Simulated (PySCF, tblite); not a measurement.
**C6H10B2S: geometry, infrared bands and NMR shifts**

Aim: predict the infrared bands and NMR shifts of C6H10B2S (`CSC1=CBC=CCB1`).

Computed with tblite 0.8.0 and PySCF 2.14.0, with density-fitted response routines of our own, on a single molecule in the gas phase. Atoms count from 0, in the outputs and in this text.

### 1 Starting geometry

19 atoms, charge 0, multiplicity 1; geometry from: force field or distance geometry start.

Bonds of the start (Å): C0–S1 1.81, S1–C2 1.78, C2–C3 1.35, C3–B4 1.58, B4–C5 1.56, C5–C6 1.32, C6–C7 1.49, C7–B8 1.58, B8–C2 1.57, C0–H9 1.12, C0–H10 1.11, C0–H11 1.11, C3–H12 1.08, B4–H13 1.19, C5–H14 1.11, C6–H15 1.10, C7–H16 1.13, C7–H17 1.12, B8–H18 1.19.

### 2 Relaxing the molecule with GFN2-xTB

What the job is given:

```
{"job": {"kind": "relax", "xc": "GFN2-xTB", "basis": "xTB"}, "charge": 0, "multiplicity": 1}
C      3.585400    -0.325200    -0.522000
S      2.152600    -1.394300    -0.268800
C      0.614300    -0.513700    -0.151800
C      0.638700     0.826900    -0.285300
B     -0.612800     1.781200    -0.207400
C     -2.110300     1.347700    -0.255100
C     -2.623700     0.194000     0.113100
C     -2.037800    -1.054100     0.674600
B     -0.629300    -1.438700     0.073500
H      3.853700     0.136100     0.462200
H      3.274300     0.446500    -1.258400
H      4.439700    -0.889500    -0.958200
H      1.604500     1.297200    -0.422900
H     -0.387500     2.921900    -0.457500
H     -2.851200     2.082400    -0.626800
H     -3.716100     0.124300     0.007100
H     -2.711500    -1.937100     0.458700
H     -2.049000    -1.001700     1.792700
H     -0.443900    -2.594700    -0.160000
```

Run with:

```bash
OMP_NUM_THREADS=1 python probes_run.py task.json out
```

One launch serves the whole session: the jobs run in the order shown.

The log of the run:

```text
step      E/eV     max force
  0    -641.10132    2.106
  1    -641.27041    1.278
  2    -641.35155    0.731
  3    -641.39777    0.664
  4    -641.43597    0.327
  5    -641.44846    0.286
  6    -641.46196    0.269
  7    -641.47432    0.333
  8    -641.48647    0.265
  9    -641.49443    0.200
 10    -641.49938    0.169
 11    -641.50366    0.179
 12    -641.50858    0.188
 13    -641.51344    0.180
 14    -641.51750    0.159
 15    -641.52057    0.129
 16    -641.52320    0.157
 17    -641.52570    0.160
 18    -641.52770    0.091
 19    -641.52910    0.085
 20    -641.53017    0.076
 21    -641.53117    0.100
 22    -641.53213    0.078
 23    -641.53293    0.075
 24    -641.53360    0.055
 25    -641.53428    0.076
 26    -641.53509    0.085
 27    -641.53603    0.072
 28    -641.53706    0.077
 29    -641.53827    0.073
 30    -641.53981    0.111
 31    -641.54170    0.129
 32    -641.54369    0.104
 33    -641.54534    0.082
 34    -641.54645    0.064
 35    -641.54720    0.046
 36    -641.54779    0.047
 37    -641.54831    0.048
 38    -641.54878    0.053
 39    -641.54920    0.052
 40    -641.54960    0.043
 41    -641.54997    0.045
 42    -641.55033    0.046
 43    -641.55068    0.043
 44    -641.55108    0.055
 45    -641.55158    0.056
 46    -641.55223    0.082
 47    -641.55297    0.092
 48    -641.55363    0.092
 49    -641.55420    0.072
 50    -641.55465    0.061
 51    -641.55511    0.049
 52    -641.55549    0.058
 53    -641.55607    0.055
 54    -641.55652    0.038
 55    -641.55687    0.042
 56    -641.55721    0.045
 57    -641.55776    0.055
 58    -641.55849    0.072
 59    -641.55922    0.061
 60    -641.55973    0.036
 61    -641.56005    0.040
 62    -641.56037    0.045
 63    -641.56074    0.043
 64    -641.56105    0.038
 65    -641.56126    0.031
 66    -641.56143    0.035
 67    -641.56161    0.034
 68    -641.56185    0.033
 69    -641.56211    0.027
 70    -641.56225    0.026
 71    -641.56243    0.025
 72    -641.56260    0.030
 73    -641.56280    0.034
 74    -641.56300    0.030
 75    -641.56318    0.030
 76    -641.56339    0.040
 77    -641.56365    0.041
 78    -641.56400    0.040
 79    -641.56444    0.039
 80    -641.56487    0.049
 81    -641.56526    0.054
 82    -641.56572    0.049
 83    -641.56631    0.060
 84    -641.56699    0.061
 85    -641.56756    0.053
 86    -641.56793    0.042
 87    -641.56821    0.059
 88    -641.56853    0.043
 89    -641.56902    0.044
 90    -641.56979    0.079
 91    -641.57047    0.101
 92    -641.57139    0.106
 93    -641.57236    0.069
 94    -641.57319    0.059
 95    -641.57377    0.049
 96    -641.57420    0.064
 97    -641.57471    0.077
 98    -641.57534    0.086
 99    -641.57626    0.075
100    -641.57674    0.047
101    -641.57713    0.041
102    -641.57742    0.047
103    -641.57777    0.046
104    -641.57825    0.043
105    -641.57862    0.030
106    -641.57884    0.032
107    -641.57896    0.028
108    -641.57906    0.031
109    -641.57922    0.028
110    -641.57943    0.033
111    -641.57966    0.033
112    -641.57995    0.034
113    -641.58029    0.041
114    -641.58082    0.051
115    -641.58158    0.076
116    -641.58247    0.086
117    -641.58322    0.054
118    -641.58371    0.052
119    -641.58402    0.038
120    -641.58424    0.038
121    -641.58449    0.037
122    -641.58471    0.033
123    -641.58487    0.025
124    -641.58498    0.022
125    -641.58508    0.019
126    -641.58517    0.018
127    -641.58525    0.021
128    -641.58532    0.021
129    -641.58539    0.017
130    -641.58546    0.021
131    -641.58554    0.025
132    -641.58563    0.025
133    -641.58572    0.025
134    -641.58581    0.023
135    -641.58589    0.023
136    -641.58595    0.016
137    -641.58598    0.011
138    -641.58600    0.009
```

Along the way: (not every step is listed)

| step | energy from step 0 (eV) | largest force (eV/Å) |
| --- | --- | --- |
| 0 | 0.0000 | 2.1063 |
| 1 | -0.1691 | 1.2783 |
| 2 | -0.2502 | 0.7305 |
| 3 | -0.2965 | 0.6639 |
| 4 | -0.3347 | 0.3267 |
| 5 | -0.3471 | 0.2862 |
| 6 | -0.3606 | 0.2689 |
| 7 | -0.3730 | 0.3327 |
| 8 | -0.3852 | 0.2646 |
| 20 | -0.4289 | 0.0764 |
| 32 | -0.4424 | 0.1041 |
| 44 | -0.4498 | 0.0551 |
| 56 | -0.4559 | 0.0454 |
| 68 | -0.4605 | 0.0326 |
| 80 | -0.4636 | 0.0492 |
| 92 | -0.4701 | 0.1056 |
| 104 | -0.4769 | 0.0434 |
| 116 | -0.4811 | 0.0858 |
| 128 | -0.4840 | 0.0205 |
| 133 | -0.4844 | 0.0255 |
| 134 | -0.4845 | 0.0229 |
| 135 | -0.4846 | 0.0226 |
| 136 | -0.4846 | 0.0158 |
| 137 | -0.4847 | 0.0112 |
| 138 | -0.4847 | 0.0091 |

Distances of close pairs at the start and the end, largest changes first:

```
  bond  before (Å)  after (Å)  change (Å)
 C3–B4       1.576      1.535      -0.041
C7–H16       1.131      1.094      -0.037
 C0–H9       1.120      1.087      -0.033
C0–H11       1.113      1.085      -0.028
C0–H10       1.111      1.086      -0.025
 C2–B8       1.566      1.543      -0.023
 C5–C6       1.315      1.338      +0.023
 B4–C5       1.560      1.540      -0.020
```

The next job starts from the end point, and lists it.

### 3 Vibrational analysis with GFN2-xTB

What the job is given:

```
{"job": {"kind": "ir", "xc": "GFN2-xTB", "basis": "xTB"}, "charge": 0, "multiplicity": 1}
C      3.357290    -0.291606    -0.860937
S      2.154946    -1.470830    -0.170748
C      0.671074    -0.525654     0.088513
C      0.665862     0.827606     0.037274
B     -0.551965     1.758554     0.120538
C     -1.967139     1.341365    -0.319417
C     -2.562797     0.145576    -0.241202
C     -2.038586    -1.065092     0.450904
B     -0.509116    -1.431999     0.496881
H      3.683637     0.407574    -0.095696
H      2.914248     0.230426    -1.704116
H      4.198271    -0.891842    -1.193355
H      1.619891     1.328492    -0.104645
H     -0.354372     2.890792     0.374781
H     -2.565063     2.127057    -0.776132
H     -3.566418     0.028664    -0.642541
H     -2.614764    -1.935419     0.121835
H     -2.299420    -0.964746     1.515173
H     -0.245386    -2.499667     0.910594
```

The log of the run:

```text
mode    cm-1     km/mol
  1      46.7      3.18
  2      66.7      5.87
  3      96.2      0.10
  4     162.9      5.48
  5     190.3      3.21
  6     215.7      3.54
  7     253.3      0.14
  8     293.0      2.80
  9     321.9      0.46
 10     352.3      7.98
 11     388.6      3.79
 12     481.7      9.03
 13     562.7     16.01
 14     643.2     19.97
 15     715.8     81.23
 16     722.1     14.54
 17     745.0     11.21
 18     774.0     59.13
 19     791.3     30.14
 20     833.8     39.24
 21     856.6     61.60
 22     871.7     44.96
 23     922.5     26.48
 24     928.3     19.33
 25     939.0      3.32
 26     957.3      4.42
 27    1006.4     13.97
 28    1059.9     12.18
 29    1094.9      7.62
 30    1175.1     31.36
 31    1219.2    160.74
 32    1254.1     67.96
 33    1301.5     11.30
 34    1312.9      8.70
 35    1319.8     27.50
 36    1380.5     13.26
 37    1419.3     24.61
 38    1447.8      6.21
 39    1455.8      6.38
 40    1542.3    238.43
 41    1644.4     89.80
 42    2578.4    230.82
 43    2605.0    102.62
 44    2871.3     13.87
 45    2955.9     20.03
 46    2982.5     40.29
 47    3001.6    146.81
 48    3005.8     34.11
 49    3019.6      4.79
 50    3030.5      6.04
 51    3056.8      2.86
```

The strongest bands and the atoms that carry them (share of the mass-weighted mode):

| cm⁻¹ | km/mol | atoms |
| --- | --- | --- |
| 716 | 81.2 | H18 19 %, B8 13 %, C5 11 % |
| 1219 | 160.7 | B4 38 %, H15 16 %, H13 11 %, H16 10 % |
| 1254 | 68.0 | H14 41 %, B4 16 %, H16 15 %, H15 12 % |
| 1542 | 238.4 | C3 48 %, C2 48 % |
| 1644 | 89.8 | C6 50 %, C5 45 % |
| 2578 | 230.8 | H13 92 % |
| 2605 | 102.6 | H18 92 % |
| 3002 | 146.8 | H14 49 %, H15 38 % |

### 4 NMR shieldings: PBE0/pcSseg-1

Settings changed since step 3:

```diff
@@ -1,2 +1,2 @@
-{"job": {"kind": "ir", "xc": "GFN2-xTB", "basis": "xTB"}, "charge": 0, "multiplicity": 1}
+{"job": {"kind": "nmr", "xc": "PBE0", "basis": "pcSseg-1"}, "charge": 0, "multiplicity": 1}
 C      3.357290    -0.291606    -0.860937
```

Method: GIAO PBE0/pcSseg-1 NMR shielding, non-relativistic, gas phase.

The log of the run:

```text
coarse grid: 16512 points
cycle   1  E = -681.8381529331  dE =  1.075e+00  |g| = 4.549e-01  |ddm| = 4.013e+00
cycle   2  E = -681.7973525769  dE =  4.080e-02  |g| = 5.921e-01  |ddm| = 1.063e+00
cycle   3  E = -681.8934879847  dE = -9.614e-02  |g| = 1.436e-01  |ddm| = 7.452e-01
cycle   4  E = -681.8993459066  dE = -5.858e-03  |g| = 4.322e-02  |ddm| = 2.019e-01
cycle   5  E = -681.8998362558  dE = -4.903e-04  |g| = 1.202e-02  |ddm| = 5.297e-02
cycle   6  E = -681.8998707459  dE = -3.449e-05  |g| = 4.103e-03  |ddm| = 1.707e-02
cycle   7  E = -681.8998747442  dE = -3.998e-06  |g| = 1.155e-03  |ddm| = 4.787e-03
final grid: 155136 points
cycle   8  E = -681.9526809491  dE = -4.219e-05  |g| = 1.005e-02  |ddm| = 3.588e-02
cycle   9  E = -681.9526596024  dE =  2.135e-05  |g| = 1.338e-02  |ddm| = 2.231e-02
cycle  10  E = -681.9527067630  dE = -4.716e-05  |g| = 1.782e-03  |ddm| = 1.493e-02
cycle  11  E = -681.9527076874  dE = -9.244e-07  |g| = 4.449e-04  |ddm| = 2.465e-03
cycle  12  E = -681.9527077352  dE = -4.776e-08  |g| = 1.643e-04  |ddm| = 5.157e-04
cycle  13  E = -681.9527077414  dE = -6.185e-09  |g| = 5.431e-05  |ddm| = 1.703e-04
cycle  14  E = -681.9527077421  dE = -7.535e-10  |g| = 1.486e-05  |ddm| = 6.717e-05
converged SCF energy = -681.9527077421

GIAO shielding tensors (ppm)
atom      isotropic    diamagn.    paramagn.     s11        s22        s33       span
  0 C      165.924     253.022     -87.098    154.829    161.297    181.647     26.818
  1 S      396.039    1057.181    -661.142    226.871    382.108    579.137    352.266
  2 C        4.469     259.867    -255.398    -97.004    -36.715    147.126    244.130
  3 C       28.738     255.157    -226.419    -89.336      8.096    167.454    256.790
  4 B       46.500     192.918    -146.418      2.437     12.852    124.213    121.776
  5 C       41.008     257.590    -216.582    -81.233     44.652    159.606    240.839
  6 C       23.144     253.377    -230.234    -95.858     11.646    153.642    249.500
  7 C      145.706     253.895    -108.189    106.616    160.830    169.673     63.057
  8 B       30.268     190.385    -160.117    -26.796      3.201    114.399    141.195
  9 H       29.230      30.872      -1.642     24.885     26.307     36.499     11.614
 10 H       29.617      31.764      -2.147     25.397     27.286     36.168     10.771
 11 H       29.332      28.008       1.324     24.431     26.881     36.684     12.253
 12 H       24.087      35.055     -10.968     18.900     22.638     30.723     11.823
 13 H       25.388      30.492      -5.104     22.343     26.259     27.562      5.219
 14 H       24.514      29.222      -4.707     21.909     23.908     27.726      5.817
 15 H       24.343      29.077      -4.734     21.248     23.653     28.129      6.881
 16 H       28.151      29.642      -1.490     23.855     28.340     32.258      8.403
 17 H       29.304      29.310      -0.006     24.641     28.199     35.072     10.431
 18 H       24.831      30.356      -5.524     19.871     24.656     29.967     10.097
```

Run time: 43 s. Hardware: 1 thread of Arm Neoverse V2, shared host; peak memory 0.92 GiB.

Shifts follow as δ = σ(reference) − σ, with reference shieldings (ppm) from runs at the same level and on the same kind of geometry: ¹H TMS 31.72, ¹³C TMS 186.9, ¹¹B BF3·OEt2 100.1, ³³S CS2 504. The references are single molecules in the gas phase. Atoms listed in one row are averaged.

| atoms | environment | σ (ppm) | δ (ppm) | δ scaled to CDCl3 |
| --- | --- | --- | --- | --- |
| C2 | fully substituted alkene carbon | 4.5 | 182.5 | 171.8 |
| C6 | alkene CH | 23.1 | 163.8 | 157.9 |
| C3 | alkene CH | 28.7 | 158.2 | 152.5 |
| C5 | alkene CH | 41.0 | 145.9 | 140.5 |
| C7 | allylic sp3 CH2 bonded to B | 145.7 | 41.2 | 38.3 |
| C0 | methyl carbon bonded to S | 165.9 | 21.0 | 14.2 |
| H12 | hydrogen on an alkene CH | 24.09 | 7.63 | 7.30 |
| H15 | hydrogen on an alkene CH | 24.34 | 7.37 | 7.06 |
| H14 | hydrogen on an alkene CH | 24.51 | 7.20 | 6.90 |
| H18 | hydrogen on a boron bonded to 2 C, in a 7-membered ring | 24.83 | 6.89 | – |
| H13 | hydrogen on a boron bonded to 2 C, in a 7-membered ring | 25.39 | 6.33 | – |
| H16, H17 | hydrogen on an allylic sp3 CH2 bonded to B | 28.73 | 2.99 | 2.92 |
| H9, H10, H11 | hydrogen on a methyl carbon bonded to S | 29.39 | 2.32 | 2.30 |
| S1 | sulfide sulfur | 396 | 108 | – |
| B8 | boron bonded to 2 C, H, in a 7-membered ring | 30.3 | 69.8 | – |
| B4 | boron bonded to 2 C, H, in a 7-membered ring | 46.5 | 53.6 | – |

The scaled column applies a straight-line fit of computed shieldings to shifts measured in CDCl3, with any fitted terms for Cl, Br or S neighbours (root-mean-square error 0.16 ppm for H, 1.9 ppm for C).

Charges from the same density, by scheme (e):

```
atoms  Mulliken    IAO  Hirshfeld  ESP fit
   C0     -0.41  -0.51      -0.12    -0.39
   S1      0.07   0.19       0.04    -0.14
   C2     -0.47  -0.18      -0.06    -0.04
   C3     -0.27  -0.26      -0.12    -0.24
   B4      0.37   0.08       0.11     0.37
   C5     -0.34  -0.29      -0.13    -0.44
   C6     -0.12  -0.07      -0.01    -0.03
   C7     -0.46  -0.42      -0.13    -0.15
   B8      0.51   0.15       0.16     0.32
```

Mayer bond orders: C0–S1 1.00, S1–C2 1.12, C2–C3 1.66, C3–B4 1.06, B4–C5 1.05, C5–C6 1.85, C6–C7 1.07, C7–B8 0.99, B8–C2 0.94.

Ring of atoms C2, C3, B4, C5, C6, C7, B8: NICS(0) 3.3, NICS(1) -1.3, NICS(1)zz 0.3 ppm (means of both faces).

### 5 Outcome

| quantity | value |
| --- | --- |
| strongest single infrared mode (GFN2-xTB) | 1542 cm⁻¹, 238 km/mol |
| zero-point energy (GFN2-xTB) | 89.9 kcal/mol |
| ¹³C shifts against TMS (PBE0/pcSseg-1) | 182.5, 163.8, 158.2, 145.9, 41.2, 21.0 ppm |
| ¹H shifts against TMS (PBE0/pcSseg-1, means over atoms taken as alike) | 7.63, 7.37, 7.20, 6.89, 6.33, 2.99, 2.32 ppm |
| ³³S shifts against CS2 (PBE0/pcSseg-1) | 108 ppm |
| ¹¹B shifts against BF3·OEt2 (PBE0/pcSseg-1) | 69.8, 53.6 ppm |

What this shows: The optimisation took 138 steps and gained 0.485 eV; among the close pairs (by a distance rule), C3–B4 changed most, from 1.576 to 1.535 Å. All 51 modes are real, so the xTB geometry is a minimum. The strongest single mode, at 1542 cm⁻¹, moves mainly C3 and C2. GFN2-xTB is a fitted tight-binding method: band positions and strengths are rough. Its intensities can rank the bands wrongly. At PBE0/pcSseg-1: The widest tensor belongs to S1: span 352 ppm, with a paramagnetic part of -661 ppm.
